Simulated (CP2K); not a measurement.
# CH2GaNO (SMILES O=C=[N][GaH2]): PM3

Aim: the vertical ionisation energy of CH2GaNO at PM3, from 2 runs. 

Program for the calculation: CP2K 2026.2.

1 further run of the same task is left out (set aside as unsound or not needed).

**1. Starting point**

The species is CH2GaNO (6 atoms), meant as a singlet with charge 0. As SMILES, `O=C=[N][GaH2]`. Geometry: a GFN2-xTB relaxation, a rough one for these elements and not checked as a minimum.

Bond lengths: O1–C2 1.154 Å, C2–N3 1.196 Å, N3–Ga4 1.821 Å, Ga4–H5 1.545 Å, Ga4–H6 1.546 Å. Angles: O1–C2–N3 179.9°, C2–N3–Ga4 179.2°, N3–Ga4–H5 116.7°, N3–Ga4–H6 116.7°, H5–Ga4–H6 126.6°.

**2. Energy and forces at PM3**

calc.inp

```
&FORCE_EVAL
  METHOD Quickstep
  &DFT
    ! Quickstep
    &QS
      METHOD PM3
      EPS_DEFAULT 1.0E-10
      &SE
        &COULOMB
          CUTOFF [angstrom] 50
          RC_RANGE [angstrom] 0
        &END COULOMB
        &EXCHANGE
          CUTOFF [angstrom] 50
          RC_RANGE [angstrom] 0
        &END EXCHANGE
      &END SE
    &END QS
    &POISSON
      PERIODIC NONE
      POISSON_SOLVER ANALYTIC
    &END POISSON
    ! SCF settings
    &SCF
      SCF_GUESS ATOMIC
      EPS_SCF 1.0E-06
      MAX_SCF 100
      ADDED_MOS 2
      &DIAGONALIZATION
        ALGORITHM STANDARD
      &END DIAGONALIZATION
      &MIXING
        METHOD DIRECT_P_MIXING
        ALPHA 0.4
      &END MIXING
    &END SCF
    ! extra output
    &PRINT
      &MOMENTS
        PERIODIC F
        REFERENCE COM
        MAX_MOMENT 1
      &END MOMENTS
      &MO ON
        ENERGIES T
        OCCUPATION_NUMBERS T
        NDIGITS 6
        &EACH
          QS_SCF 0
        &END EACH
        ADD_LAST NUMERIC
      &END MO
      &HIRSHFELD OFF
      &END HIRSHFELD
    &END PRINT
  &END DFT
  &SUBSYS
    &CELL
      ABC 9.2 12.9 10.7
      PERIODIC NONE
    &END CELL
    &COORD
      UNIT bohr
      O      0.9633446    -5.3587531     0.6461918
      C      0.5888198    -3.2247987     0.3916646
      N      0.2037503    -1.0125342     0.1276888
      Ga    -0.4273994     2.3446966    -0.2843660
      H     -0.0520431     3.4285301    -2.9692133
      H     -1.2764533     3.8228593     2.0880340
    &END COORD
    &TOPOLOGY
      &CENTER_COORDINATES
      &END CENTER_COORDINATES
    &END TOPOLOGY
  &END SUBSYS
  ! extra output
  &PRINT
    &FORCES ON
    &END FORCES
  &END PRINT
&END FORCE_EVAL

&GLOBAL
  PROJECT calc
  RUN_TYPE ENERGY_FORCE
  PRINT_LEVEL MEDIUM
&END GLOBAL
```

Started as:

```bash
$ OMP_NUM_THREADS=1 cp2k.psmp calc.inp > calc.out
```

The program printed:

```text
CP2K| version string:                                       CP2K version 2026.2
[...]
 GLOBAL| Method name                                                        CP2K
[...]
 GLOBAL| Run type                                                   ENERGY_FORCE
[...]
                             - Atoms:                                          6
[...]
                             - Spherical basis functions:                     18
[...]
 Number of electrons:                                                         20
[...]
     1 P_Mix/Diag. 0.40E+00    0.0     0.75645954       -19.7680095802 -1.98E+01
[...]
    18 DIIS/Diag.  0.14E-06    0.0     0.00000042       -24.3381524795 -2.27E-12
  *** SCF run converged in    18 steps ***
  Core-core repulsion energy [eV]:                            941.90821867333113
  Core Hamiltonian energy [eV]:                             -1054.07164431939987
  Two-electron integral energy [eV]:                        -1100.22276766667164
  Electronic energy [eV]:                                   -1604.18302815273569
  Total energy [eV]:                                         -662.27480947940455
  Atomic reference energy [eV]:                               663.90864800962231
  Heat of formation [kcal/mol]:                                37.67721456084563
[...]
 SE_DIPOLE| Moment [Debye]          0.58084218      -3.10098210       0.37860130
 SE_DIPOLE| Derivative [a.u.]       0.00000000       0.00000000       0.00000000
 ENERGY| Total FORCE_EVAL ( QS ) energy [hartree]            -24.338152479512424
 FORCES| Atomic forces [hartree/bohr]
 FORCES|   Atom     x               y               z               |f|
 FORCES|      1  1.43914492E-02 -8.18159256E-02  9.78123615E-03   8.36458730E-02
 FORCES|      2 -1.62398140E-03  8.76377386E-03 -1.06313272E-03   8.97615168E-03
 FORCES|      3 -1.77325587E-02  9.92371260E-02 -1.19253371E-02   1.01511893E-01
 FORCES|      4  7.86908516E-03 -4.25545661E-02  5.54778594E-03   4.36301676E-02
 FORCES|      5  3.72162413E-03  6.61331185E-03 -2.26285139E-02   2.38670489E-02
 FORCES|      6 -6.62561838E-03  9.75627990E-03  2.02879617E-02   2.34666829E-02
 FORCES| Sum    -1.75207071E-16  1.06858966E-15 -1.04083409E-16
 FORCES| Total atomic force                                       1.08784867E-15
[...]
```

It took 0.46 s on 1 thread of Arm Neoverse N1, shared host; peak memory 0.14 GiB.

**3. The doublet cation, same level**

calc.inp, as its differences from that of step 2:

```diff
@@ -1,5 +1,7 @@
 &FORCE_EVAL
-  METHOD Quickstep
+  METHOD QS
   &DFT
-    ! Quickstep
+    CHARGE 1
+    MULTIPLICITY 2
+    UKS T
     &QS
@@ -22,3 +24,2 @@
     &END POISSON
-    ! SCF settings
     &SCF
@@ -26,13 +27,12 @@
       EPS_SCF 1.0E-06
-      MAX_SCF 100
-      ADDED_MOS 2
-      &DIAGONALIZATION
-        ALGORITHM STANDARD
-      &END DIAGONALIZATION
-      &MIXING
-        METHOD DIRECT_P_MIXING
-        ALPHA 0.4
-      &END MIXING
+      MAX_SCF 40
+      &OT ON
+        MINIMIZER CG
+        PRECONDITIONER FULL_SINGLE_INVERSE
+      &END OT
+      &OUTER_SCF
+        EPS_SCF 1.0E-06
+        MAX_SCF 8
+      &END OUTER_SCF
     &END SCF
-    ! extra output
     &PRINT
@@ -43,11 +43,7 @@
       &END MOMENTS
-      &MO ON
-        ENERGIES T
-        OCCUPATION_NUMBERS T
-        NDIGITS 6
-        &EACH
-          QS_SCF 0
-        &END EACH
-        ADD_LAST NUMERIC
-      &END MO
+      &MO_CUBES
+        NLUMO 5
+        NHOMO -1
+        WRITE_CUBE F
+      &END MO_CUBES
       &HIRSHFELD OFF
@@ -58,3 +54,3 @@
     &CELL
-      ABC 9.2 12.9 10.7
+      ABC [angstrom] 9.2 12.9 10.7
       PERIODIC NONE
@@ -75,3 +71,2 @@
   &END SUBSYS
-  ! extra output
   &PRINT
@@ -83,3 +78,3 @@
 &GLOBAL
-  PROJECT calc
+  PROJECT_NAME calc
   RUN_TYPE ENERGY_FORCE
```

Started as:

```bash
$ OMP_NUM_THREADS=1 cp2k.psmp -i calc.inp -o calc.out
```

The program printed:

```text
CP2K| version string:                                       CP2K version 2026.2
[...]
 GLOBAL| Method name                                                        CP2K
[...]
 GLOBAL| Run type                                                   ENERGY_FORCE
[...]
                             - Atoms:                                          6
[...]
                             - Spherical basis functions:                     18
[...]
 Number of electrons:                                                         10
[...]
     1 OT CG       0.80E-01    0.0     0.21193204       -20.1762234987 -2.02E+01
[...]
    34 OT CG       0.67E+00    0.0     0.00000070       -23.9903002973 -1.29E-10
  *** SCF run converged in    34 steps ***
  Core-core repulsion energy [eV]:                            941.90821867333113
  Core Hamiltonian energy [eV]:                             -1007.66961005082146
  Two-electron integral energy [eV]:                        -1174.09575769518506
  Electronic energy [eV]:                                   -1594.71748889841388
  Total energy [eV]:                                         -652.80927022508286
  Atomic reference energy [eV]:                               663.90864800962231
  Heat of formation [kcal/mol]:                               255.95775258417447
[...]
 SE_DIPOLE| Moment [Debye]         -0.11131769       0.70972719      -0.10014135
 SE_DIPOLE| Derivative [a.u.]       0.00000000       0.00000000       0.00000000
 *** WARNING in qs_scf_post_se.F:140 :: Printing of MO cube files not ***
 *** implemented for Semi-Empirical method.                           ***
 ENERGY| Total FORCE_EVAL ( QS ) energy [hartree]            -23.990300297375754
 FORCES| Atomic forces [hartree/bohr]
 FORCES|   Atom     x               y               z               |f|
 FORCES|      1  8.74980851E-03 -5.08498694E-02  6.69287539E-03   5.20294430E-02
 FORCES|      2  1.42837649E-02 -7.71986427E-02  6.10625097E-03   7.87460645E-02
 FORCES|      3 -2.30202993E-02  1.25846183E-01 -1.12586495E-02   1.28428787E-01
 FORCES|      4  1.47188122E-03 -9.66820617E-03  3.21892752E-03   1.02957340E-02
 FORCES|      5  5.35504767E-03  4.77031897E-03 -2.83737239E-02   2.92660330E-02
 FORCES|      6 -6.84020295E-03  7.10021586E-03  2.36143196E-02   2.55897935E-02
 FORCES| Sum     4.94396191E-17 -1.19348975E-15  3.46944695E-17
 FORCES| Total atomic force                                       1.19501706E-15
[...]
```

It took 3.6 s on 1 thread of Arm Neoverse N1, shared host; peak memory 0.14 GiB.

**4. Outcome**

Level: PM3.

```
                                                  quantity           value
                             singlet CH2GaNO: total energy    -24.33815 Eh
                            singlet CH2GaNO: dipole moment          3.18 D
                              singlet CH2GaNO: HOMO energy       -10.21 eV
                              singlet CH2GaNO: LUMO energy        -2.98 eV
                            singlet CH2GaNO: HOMO–LUMO gap         7.23 eV
singlet CH2GaNO: heat of formation at this unrelaxed shape   37.7 kcal/mol
                 singlet CH2GaNO: largest force on an atom      5.220 eV/Å
                              doublet cation: total energy    -23.99030 Eh
 doublet cation: heat of formation at this unrelaxed shape  256.0 kcal/mol
                  doublet cation: largest force on an atom      6.604 eV/Å
        vertical ionisation energy (to the doublet cation)        9.466 eV
```

What this shows: Removing an electron at fixed nuclei costs 9.47 eV (913 kJ/mol). The largest force (singlet CH2GaNO) is 5.22 eV/Å: the shape isn't a stationary point for this species at this level.
